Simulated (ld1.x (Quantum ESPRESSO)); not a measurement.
# A PAW potential for iodine, from input to tests

Task: generate the file, and judge it by its errors in other configurations, its logarithmic derivatives, its ghosts and its cutoff.

Method: ld1.x (Quantum ESPRESSO) 7.5, PBEsol, scalar-relativistic.

### 1 The atom and the settings

Typed settings, in words:

* element: iodine (I, Z = 53)
* type: PAW
* frozen core: [Ar] 3d10
* valence charge: 25
* reference configuration: 4s2 4p6 4d10 5s2 5p5
* partial waves: 4s (bound): rcut 1.05, rcutus 1.45 bohr; 5s (bound): rcut 1.05, rcutus 1.45 bohr; 4p (bound): rcut 1.15, rcutus 1.45 bohr; 5p (bound): rcut 1.15, rcutus 1.45 bohr; 4d (bound): rcut 0.80, rcutus 0.90 bohr; 4d channel at -3.25 Ry: rcut 0.80, rcutus 0.90 bohr
* local potential: all-electron potential smoothed inside 0.70 bohr (lloc = -1)
* core correction: a·sin(br)/r model core inside 0.40 bohr
* augmentation charge: BESSEL, radius 0.85 bohr

The outer shells as boxes (Hund's rule for the drawing; the calculation is spin-unpolarised):

```
[Ar] core
3d [↑↓][↑↓][↑↓][↑↓][↑↓]
4s [↑↓]
4p [↑↓][↑↓][↑↓]
4d [↑↓][↑↓][↑↓][↑↓][↑↓]
5s [↑↓]
5p [↑↓][↑↓][↑ ]
```

An earlier all-electron run gives the scale for the radii.

All-electron outer shells of the reference configuration (PBEsol, scalar-relativistic, ld1.x):

```tsv
shell	level (eV)	outermost node (bohr)	outermost maximum (bohr)
3p	-858.99	0.13	0.28
3d	-605.91	–	0.23
4s	-180.33	0.37	0.68
4p	-127.38	0.37	0.72
4d	-50.21	0.35	0.78
5s	-17.45	0.88	1.70
5p	-7.10	0.96	2.02
```

### 2 Generation

File I.in:

```
 &input
   title='I', zed=53., rel=1, dft='PBESOL', iswitch=3,
   config='[Kr] 4d10 5s2 5p5',
   nld=3, rlderiv=1.60, eminld=-15.0, emaxld=5.0, deld=0.04
 /
 &inputp
   pseudotype=3, lpaw=.true., tm=.true., lloc=-1, rcloc=0.70,
   nlcc=.true., rcore=0.40,
   which_augfun='BESSEL', rmatch_augfun=0.85,
   file_pseudopw='I.UPF', file_wfcaegen='ae.wfc', file_wfcncgen='nc.wfc', file_beta='beta', file_chi='chi', file_wfcusgen='us.wfc'
 /
6
4S  1  0   2.00   0.00  1.05  1.45  0.0
5S  2  0   2.00   0.00  1.05  1.45  0.0
4P  2  1   6.00   0.00  1.15  1.45  0.0
5P  3  1   5.00   0.00  1.15  1.45  0.0
4D  3  2  10.00   0.00  0.80  0.90  0.0
4D  3  2   0.00  -3.25  0.80  0.90  0.0
 &test
   configts(1)='4s2 4p6 4d10 5s2 5p5'
 /
```

Run with:

```console
$ ld1.x < I.in > I.out
```

Output in I.out (without the banner and most projector matrices):

```text
     Program LD1 v.7.5
     --------------------------- All-electron run ----------------------------

     I
     scalar relativistic calculation

     atomic number is 53.00
     dft =PBESOL   lsd =0 sic =0 latt =0  beta=0.20 tr2=1.0E-14
     Exchange-correlation= PBESOL
                           (   1   4  10   8   0   0   0)
     mesh =1247 r(mesh) =  99.95380 a.u. xmin = -7.00 dx = 0.01250
     1 Ry =  13.60569312 eV, c = 137.03599908

     n l     nl                  e(Ry)          e(Ha)          e(eV)
     1 0     1S 1( 2.00)     -2423.1522     -1211.5761    -32968.6655
     2 0     2S 1( 2.00)      -374.4034      -187.2017     -5094.0174
     2 1     2P 1( 6.00)      -336.0910      -168.0455     -4572.7508
     3 0     3S 1( 2.00)       -75.5480       -37.7740     -1027.8832
     3 1     3P 1( 6.00)       -63.1349       -31.5674      -858.9936
     4 0     4S 1( 2.00)       -13.2540        -6.6270      -180.3301
     4 1     4P 1( 6.00)        -9.3621        -4.6811      -127.3785
     3 2     3D 1(10.00)       -44.5332       -22.2666      -605.9049
     4 2     4D 1(10.00)        -3.6904        -1.8452       -50.2098
     5 0     5S 1( 2.00)        -1.2824        -0.6412       -17.4481
     5 1     5P 1( 5.00)        -0.5217        -0.2608        -7.0974

     final scf error:  6.9E-15 reached in  24 iterations

     Etot =  -14226.855743 Ry,   -7113.427871 Ha, -193566.233338 eV

     Ekin =   14932.528507 Ry,    7466.264254 Ha,  203167.400422 eV
     Encl =  -34430.723132 Ry,  -17215.361566 Ha, -468453.852935 eV
     Eh   =    5627.370299 Ry,    2813.685150 Ha,   76564.273384 eV
     Exc  =    -356.031418 Ry,    -178.015709 Ha,   -4844.054210 eV

     normalization and overlap integrals

     s(1S/1S) =  1.000000  <r> =   0.0272  <r2> =    0.0010  r(max) =   0.0175
     s(2S/2S) =  1.000000  <r> =   0.1172  <r2> =    0.0162  r(max) =   0.0995
     s(2P/2P) =  1.000000  <r> =   0.1025  <r2> =    0.0128  r(max) =   0.0794
     s(3S/3S) =  1.000000  <r> =   0.3143  <r2> =    0.1129  r(max) =   0.2843
     s(3P/3P) =  1.000000  <r> =   0.3123  <r2> =    0.1131  r(max) =   0.2807
     s(4S/4S) =  1.000000  <r> =   0.7401  <r2> =    0.6189  r(max) =   0.6820
     s(4P/4P) =  1.000000  <r> =   0.7922  <r2> =    0.7153  r(max) =   0.7169
     s(3D/3D) =  1.000000  <r> =   0.2887  <r2> =    0.0986  r(max) =   0.2327
     s(4D/4D) =  1.000000  <r> =   0.9219  <r2> =    0.9959  r(max) =   0.7825
     s(5S/5S) =  1.000000  <r> =   1.9635  <r2> =    4.3733  r(max) =   1.6984
     s(5P/5P) =  1.000000  <r> =   2.4695  <r2> =    7.0537  r(max) =   2.0233

     ------------------------ End of All-electron run ------------------------

     --------------------- Generating PAW atomic setup --------------------

      Generating local potential from pseudized AE potential:
      Matching radius rcloc =   0.7000

      Local pseudo, rcloc= 0.708 Estimated cut-off energy=    48.82 Ry

      Computing core charge for nlcc:

       r > 0.40 : true rho core
       r < 0.40 : rho core = a sin(br)/r    a= 155.04  b=   6.42

      Integrated core pseudo-charge :  13.53
      Wfc-us  4S rcutus= 1.462  Estimated cut-off energy=    27.39 Ry
      Wfc-us  5S rcutus= 1.462  Estimated cut-off energy=    56.03 Ry
      Wfc-us  4P rcutus= 1.462  Estimated cut-off energy=    41.45 Ry
      Wfc-us  5P rcutus= 1.462  Estimated cut-off energy=    31.47 Ry
      Wfc-us  4D rcutus= 0.909  Estimated cut-off energy=   137.39 Ry
      Wfc-us  4D rcutus= 0.909  Estimated cut-off energy=   138.37 Ry

     Required augmentation: BESSEL   radius:    0.850000
     Suggested rho cutoff for augmentation: 136.13 Ry

     Estimated PAW energy = -897.005648 Ryd

     The PAW screened D coefficients
    21.50226    31.69516     0.00000     0.00000     0.00000     0.00000
    31.69516    34.64214     0.00000     0.00000     0.00000     0.00000
     0.00000     0.00000     0.57365    -0.92019     0.00000     0.00000
     0.00000     0.00000    -0.92019     0.21143     0.00000     0.00000
     0.00000     0.00000     0.00000     0.00000     3.52301     2.41291
     0.00000     0.00000     0.00000     0.00000     2.41291     1.65275

     The PAW descreened D coefficients (US)
    21.59511    -0.40912     0.00000     0.00000     0.00000     0.00000
    -0.40912    -3.89106     0.00000     0.00000     0.00000     0.00000
     0.00000     0.00000    23.98502    10.15335     0.00000     0.00000
     0.00000     0.00000    10.15335     2.40465     0.00000     0.00000
     0.00000     0.00000     0.00000     0.00000     1.94979     1.35260
     0.00000     0.00000     0.00000     0.00000     1.35260     0.93839

     ------------------- End of pseudopotential generation -------------------

     [... the all-electron block is printed once more ...]


     Computing logarithmic derivative in   1.60557
     Computing logarithmic derivative in   1.60557
     Computing the partial wave expansion
     R is outside the sphere for l=    0 j= 0.00
     R is outside the sphere for l=    0 j= 0.00
     R is outside the sphere for l=    1 j= 0.00
     R is outside the sphere for l=    1 j= 0.00
     R is outside the sphere for l=    2 j= 0.00
     R is outside the sphere for l=    2 j= 0.00

     ---------------------- Testing the pseudopotential ----------------------

     I
     scalar relativistic calculation

     atomic number is 53.00   valence charge is 25.00
     dft = SLA  PW   PSX  PSC   lsd =0 sic =0 latt =0  beta=0.20 tr2=1.0E-14
     mesh =1247 r(mesh) =  99.95380 xmin = -7.00 dx = 0.01250

     n l     nl             e AE (Ry)        e PS (Ry)    De AE-PS (Ry)
     1 0     4S   1( 2.00)      -13.25402      -13.25379       -0.00022
     2 1     4P   1( 6.00)       -9.36215       -9.36193       -0.00021
     3 2     4D   1(10.00)       -3.69035       -3.69029       -0.00006
     2 0     5S   1( 2.00)       -1.28241       -1.28238       -0.00003
     3 1     5P   1( 5.00)       -0.52165       -0.52161       -0.00004

     eps = 8.9E-15  iter = 11

     Etot =  -14226.855743 Ry,   -7113.427871 Ha, -193566.233338 eV
     Etotps =  -897.010106 Ry,    -448.505053 Ha,  -12204.444224 eV

     Ekin =     763.442716 Ry,     381.721358 Ha,   10387.167310 eV
     Encl =   -1790.022741 Ry,    -895.011370 Ha,  -24354.500093 eV
     Ehrt =     485.602218 Ry,     242.801109 Ha,    6606.954757 eV
     Ecxc =    -356.032299 Ry,    -178.016149 Ha,   -4844.066199 eV
     (Ecc =     -65.019375 Ry,     -32.509687 Ha,    -884.633662 eV)

     ---------------------- End of pseudopotential test ----------------------
```

Wall time 2.5 s (1 thread of Neoverse-V1, shared host). This counts the later configuration tests of the new file too.

Partial waves on a coarse radial grid (AE all-electron, PS pseudo):

```csv
r (bohr),4d AE,4d PS,5s AE,5s PS
0.072,-0.2257,0.0057,0.1856,0.3330
0.145,-0.5710,0.0443,-0.0523,0.6442
0.217,-0.5875,0.1363,-0.2718,0.9018
0.290,-0.3253,0.2882,-0.2042,1.0942
0.362,0.0461,0.4811,0.0118,1.2044
0.435,0.4165,0.6915,0.2313,1.2315
0.507,0.7162,0.8814,0.3732,1.1782
0.580,0.9342,1.0297,0.4230,1.0538
0.652,1.0669,1.1195,0.3905,0.8769
0.725,1.1318,1.1557,0.2980,0.6614
0.798,1.1426,1.1492,0.1688,0.4290
0.870,1.1155,1.1159,0.0250,0.2007
0.942,1.0633,1.0633,-0.1211,-0.0125
1.015,0.9947,0.9947,-0.2618,-0.2033
1.088,0.9177,0.9177,-0.3891,-0.3634
1.160,0.8387,0.8387,-0.4985,-0.4906
1.232,0.7602,0.7602,-0.5906,-0.5902
1.305,0.6836,0.6836,-0.6665,-0.6675
1.378,0.6115,0.6115,-0.7257,-0.7260
1.450,0.5454,0.5454,-0.7692,-0.7692
1.522,0.4849,0.4849,-0.7995,-0.7995
1.595,0.4291,0.4291,-0.8184,-0.8184
1.668,0.3788,0.3788,-0.8269,-0.8269
1.740,0.3343,0.3343,-0.8268,-0.8268
1.812,0.2945,0.2945,-0.8194,-0.8194
1.885,0.2586,0.2586,-0.8060,-0.8060
```

### 3 Configuration tests

File I.test.in:

```
 &input
   title='I', zed=53., rel=1, dft='PBESOL', iswitch=2,
   config='[Kr] 4d10 5s2 5p5'
 /
 &test
   file_pseudo='I.UPF', nconf=8,
   configts(1)='4s2 4p6 4d10 5s2 5p5',
   configts(2)='4s2 4p6 4d10 5s2 5p4',
   configts(3)='4s2 4p6 4d10 5s2 5p3',
   configts(4)='4s2 4p6 4d10 5s2 5p2',
   configts(5)='4s2 4p6 4d10 5s2 5p1',
   configts(6)='4s2 4p6 4d9 5s2 5p5',
   configts(7)='4s2 4p6 4d10 5s1 5p6',
   configts(8)='4s2 4p6 4d10 5s1 5p5'
 /
```

Run with:

```console
$ ld1.x < I.test.in > I.test.out
```

I.test.out, the pseudopotential blocks:

```text
     ---------------------- Testing the pseudopotential ----------------------

     I
     scalar relativistic calculation

     atomic number is 53.00   valence charge is 25.00
     dft =SLA  PW   PSX  PSC   lsd =0 sic =0 latt =0  beta=0.20 tr2=1.0E-14
     mesh =1247 r(mesh) =  99.95380 xmin = -7.00 dx = 0.01250

     n l     nl             e AE (Ry)        e PS (Ry)    De AE-PS (Ry)
     1 0     4S   1( 2.00)      -13.25402      -13.25379       -0.00022
     2 1     4P   1( 6.00)       -9.36215       -9.36193       -0.00021
     3 2     4D   1(10.00)       -3.69035       -3.69029       -0.00006
     2 0     5S   1( 2.00)       -1.28241       -1.28238       -0.00003
     3 1     5P   1( 5.00)       -0.52165       -0.52161       -0.00004

     eps = 6.0E-15  iter = 13

     Etot =  -14226.855743 Ry,   -7113.427871 Ha, -193566.233339 eV
     Etotps =  -897.010111 Ry,    -448.505056 Ha,  -12204.444301 eV

     Ekin =     763.442712 Ry,     381.721356 Ha,   10387.167257 eV
     Encl =   -1790.022745 Ry,    -895.011372 Ha,  -24354.500149 eV
     Ehrt =     485.602220 Ry,     242.801110 Ha,    6606.954791 eV
     Ecxc =    -356.032299 Ry,    -178.016149 Ha,   -4844.066201 eV
     (Ecc =     -65.019375 Ry,     -32.509687 Ha,    -884.633662 eV)

     ---------------------- End of pseudopotential test ----------------------

     ---------------------- Testing the pseudopotential ----------------------

     I
     [...]
     n l     nl             e AE (Ry)        e PS (Ry)    De AE-PS (Ry)
     1 0     4S   1( 2.00)      -13.95803      -13.95765       -0.00038
     2 1     4P   1( 6.00)      -10.06570      -10.06535       -0.00035
     3 2     4D   1(10.00)       -4.39184       -4.39180       -0.00004
     2 0     5S   1( 2.00)       -1.93353       -1.93339       -0.00014
     3 1     5P   1( 4.00)       -1.13018       -1.13011       -0.00008

     eps = 6.2E-15  iter = 11

     Etot =  -14226.036179 Ry,   -7113.018090 Ha, -193555.082609 eV
     Etotps =  -896.190383 Ry,    -448.095191 Ha,  -12193.291325 eV
     dEtot_ae =       0.819563 Ry
     dEtot_ps =       0.819729 Ry,   Delta E=      -0.000165 Ry

     [...]
     ---------------------- End of pseudopotential test ----------------------

     ---------------------- Testing the pseudopotential ----------------------

     I
     [...]
     n l     nl             e AE (Ry)        e PS (Ry)    De AE-PS (Ry)
     1 0     4S   1( 2.00)      -14.75522      -14.75502       -0.00020
     2 1     4P   1( 6.00)      -10.86195      -10.86175       -0.00020
     3 2     4D   1(10.00)       -5.18416       -5.18448        0.00031
     2 0     5S   1( 2.00)       -2.65186       -2.65159       -0.00027
     3 1     5P   1( 3.00)       -1.80279       -1.80275       -0.00004

     eps = 3.2E-15  iter = 19

     Etot =  -14224.574753 Ry,   -7112.287377 Ha, -193535.198896 eV
     Etotps =  -894.728615 Ry,    -447.364307 Ha,  -12173.402963 eV
     dEtot_ae =       2.280989 Ry
     dEtot_ps =       2.281496 Ry,   Delta E=      -0.000507 Ry

     [...]
     ---------------------- End of pseudopotential test ----------------------

     ---------------------- Testing the pseudopotential ----------------------

     I
     [...]
     n l     nl             e AE (Ry)        e PS (Ry)    De AE-PS (Ry)
     1 0     4S   1( 2.00)      -15.62987      -15.63060        0.00072
     2 1     4P   1( 6.00)      -11.73508      -11.73574        0.00065
     3 2     4D   1(10.00)       -6.05132       -6.05268        0.00136
     2 0     5S   1( 2.00)       -3.42221       -3.42186       -0.00035
     3 1     5P   1( 2.00)       -2.52540       -2.52563        0.00023

     eps = 7.3E-15  iter = 34

     Etot =  -14222.414945 Ry,   -7111.207473 Ha, -193505.813214 eV
     Etotps =  -892.568140 Ry,    -446.284070 Ha,  -12144.008199 eV
     dEtot_ae =       4.440797 Ry
     dEtot_ps =       4.441972 Ry,   Delta E=      -0.001174 Ry

     [...]
     ---------------------- End of pseudopotential test ----------------------

     ---------------------- Testing the pseudopotential ----------------------

     I
     [...]
     n l     nl             e AE (Ry)        e PS (Ry)    De AE-PS (Ry)
     1 0     4S   1( 2.00)      -16.57210      -16.57520        0.00310
     2 1     4P   1( 6.00)      -12.67514      -12.67802        0.00288
     3 2     4D   1(10.00)       -6.98315       -6.98688        0.00373
     2 0     5S   1( 2.00)       -4.23395       -4.23375       -0.00019
     3 1     5P   1( 1.00)       -3.28763       -3.28870        0.00107

     eps = 9.3E-15  iter = 34

     Etot =  -14219.512137 Ry,   -7109.756068 Ha, -193466.318488 eV
     Etotps =  -889.663927 Ry,    -444.831964 Ha,  -12104.494378 eV
     dEtot_ae =       7.343606 Ry
     dEtot_ps =       7.346184 Ry,   Delta E=      -0.002578 Ry

     [...]
     ---------------------- End of pseudopotential test ----------------------

     ---------------------- Testing the pseudopotential ----------------------

     I
     [...]
     n l     nl             e AE (Ry)        e PS (Ry)    De AE-PS (Ry)
     1 0     4S   1( 2.00)      -14.54085      -14.53962       -0.00124
     2 1     4P   1( 6.00)      -10.62300      -10.62182       -0.00118
     3 2     4D   1( 9.00)       -4.89000       -4.89116        0.00116
     2 0     5S   1( 2.00)       -2.09185       -2.08874       -0.00310
     3 1     5P   1( 5.00)       -1.23507       -1.23522        0.00015

     eps = 6.1E-15  iter = 27

     Etot =  -14222.579334 Ry,   -7111.289667 Ha, -193508.049836 eV
     Etotps =  -892.731585 Ry,    -446.365793 Ha,  -12146.231987 eV
     dEtot_ae =       4.276409 Ry
     dEtot_ps =       4.278526 Ry,   Delta E=      -0.002118 Ry

     [...]
     ---------------------- End of pseudopotential test ----------------------

     ---------------------- Testing the pseudopotential ----------------------

     I
     [...]
     n l     nl             e AE (Ry)        e PS (Ry)    De AE-PS (Ry)
     1 0     4S   1( 2.00)      -13.35492      -13.35398       -0.00095
     2 1     4P   1( 6.00)       -9.46215       -9.46124       -0.00091
     3 2     4D   1(10.00)       -3.78644       -3.78576       -0.00067
     2 0     5S   1( 1.00)       -1.33546       -1.33530       -0.00017
     3 1     5P   1( 6.00)       -0.56078       -0.56068       -0.00010

     eps = 1.3E-15  iter = 11

     Etot =  -14226.087998 Ry,   -7113.043999 Ha, -193555.787637 eV
     Etotps =  -896.242374 Ry,    -448.121187 Ha,  -12193.998706 eV
     dEtot_ae =       0.767745 Ry
     dEtot_ps =       0.767737 Ry,   Delta E=       0.000008 Ry

     [...]
     ---------------------- End of pseudopotential test ----------------------

     ---------------------- Testing the pseudopotential ----------------------

     I
     [...]
     n l     nl             e AE (Ry)        e PS (Ry)    De AE-PS (Ry)
     1 0     4S   1( 2.00)      -14.06069      -14.05914       -0.00155
     2 1     4P   1( 6.00)      -10.16742      -10.16593       -0.00149
     3 2     4D   1(10.00)       -4.48950       -4.48840       -0.00111
     2 0     5S   1( 1.00)       -1.98869       -1.98831       -0.00038
     3 1     5P   1( 5.00)       -1.17356       -1.17336       -0.00020

     eps = 6.1E-15  iter = 11

     Etot =  -14225.226941 Ry,   -7112.613471 Ha, -193544.072370 eV
     Etotps =  -895.381247 Ry,    -447.690624 Ha,  -12182.282478 eV
     dEtot_ae =       1.628801 Ry
     dEtot_ps =       1.628864 Ry,   Delta E=      -0.000063 Ry

     [...]
     ---------------------- End of pseudopotential test ----------------------
```

Energies count from the reference configuration 4s2 4p6 4d10 5s2 5p5; the error is all-electron less pseudo.

```tsv
valence configuration	charge	ΔE all-electron (eV)	error AE − PS (meV)
4s2 4p6 4d10 5s2 5p4	+1	11.151	-2.2
4s2 4p6 4d10 5s2 5p3	+2	31.034	-6.9
4s2 4p6 4d10 5s2 5p2	+3	60.420	-16
4s2 4p6 4d10 5s2 5p1	+4	99.915	-35
4s2 4p6 4d9 5s2 5p5	+1	58.184	-29
4s2 4p6 4d10 5s1 5p6	0	10.446	+0.1
4s2 4p6 4d10 5s1 5p5	+1	22.161	-0.9
```

### 4 Does it scatter like the atom?

Taken from the files of the generation run. The phase is arctan(r·u′/u) with u = r·R, unwrapped, with energies in Ry. A pole is an energy at which the radial function vanishes at the test radius. The pseudo phase is shifted by a multiple of π to meet the all-electron one at the reference energy. Levels narrower than the energy grid can be missing from the poles. Left out: s, where the overlap operator is not positive , so their phases aren't trusted. The last column is the largest difference on the grid between −1 and +1 Ry.

| channel | radius (bohr) | reference (Ry) | poles AE | poles PS | window around the reference with phases within 0.05 rad (Ry) | largest difference near zero (rad) |
| --- | --- | --- | --- | --- | --- | --- |
| p | 1.61 | -0.52 | -9.06 | -9.06 | below 2.4 | 0.011 |
| d | 1.61 | -3.69 | -2.92 | -2.92 | below 4.0 | 0.003 |

Phases (rad) along the scan:

```csv
E (Ry),p AE,p PS,d AE,d PS
-15.00,1.382,1.381,1.400,1.400
-14.04,1.371,1.370,1.393,1.393
-13.08,1.357,1.355,1.386,1.386
-12.12,1.335,1.333,1.377,1.377
-11.16,1.295,1.293,1.366,1.366
-10.20,1.150,1.147,1.353,1.353
-9.24,-1.472,-1.471,1.337,1.336
-8.28,-1.706,-1.707,1.315,1.315
-7.32,-1.761,-1.762,1.283,1.283
-6.36,-1.796,-1.798,1.230,1.230
-5.40,-1.830,-1.832,1.112,1.111
-4.44,-1.868,-1.869,0.495,0.493
-3.48,-1.915,-1.917,-1.377,-1.377
-2.52,-1.980,-1.982,-1.639,-1.639
-1.56,-2.080,-2.080,-1.732,-1.733
-0.60,-2.249,-2.249,-1.797,-1.798
0.36,-2.578,-2.581,-1.860,-1.862
1.32,-3.202,-3.227,-1.937,-1.941
2.28,-3.856,-3.905,-2.047,-2.056
3.24,-4.214,-4.269,-2.236,-2.257
4.20,-4.396,-4.457,-2.614,-2.671
```

### 5 Plane-wave convergence, by spherical Bessel functions

This step uses the generator's waves and projectors in a separate script. Basis: spherical Bessel functions vanishing at 20 bohr, q² up to the cutoff; potential fixed at the reference.

No cutoffs are read. The overlap operator is not positive in s (lowest eigenvalue -0.027), so the test is not defined there. The ghost test is not conclusive.

### 6 What came out

| quantity | value |
| --- | --- |
| cutoffs | not determined |
| bound ghosts | not determined |
| largest test error (AE − PS) | -35 meV, for 4s2 4p6 4d10 5s2 5p1 |
| largest phase difference near zero energy, channels read | 0.011 rad |
| lowest eigenvalue of the overlap (Bessel basis) | -0.027 (s) |

In words: The overlap operator is not positive definite in s, so a plane-wave run would break down once the basis is large enough. By total energies transferability is fair: the largest error is 35 meV on 99.9 eV, for 4s2 4p6 4d10 5s2 5p1. That test lies far up in energy; among those under 40 eV, nearer to bonding, the largest error is 6.9 meV. No cutoffs are read. Ghosts could not be judged. Near zero energy the phases of the channels with partial waves that could be evaluated agree within 0.011 rad. These are tests on the free atom; a crystal test is still owed.
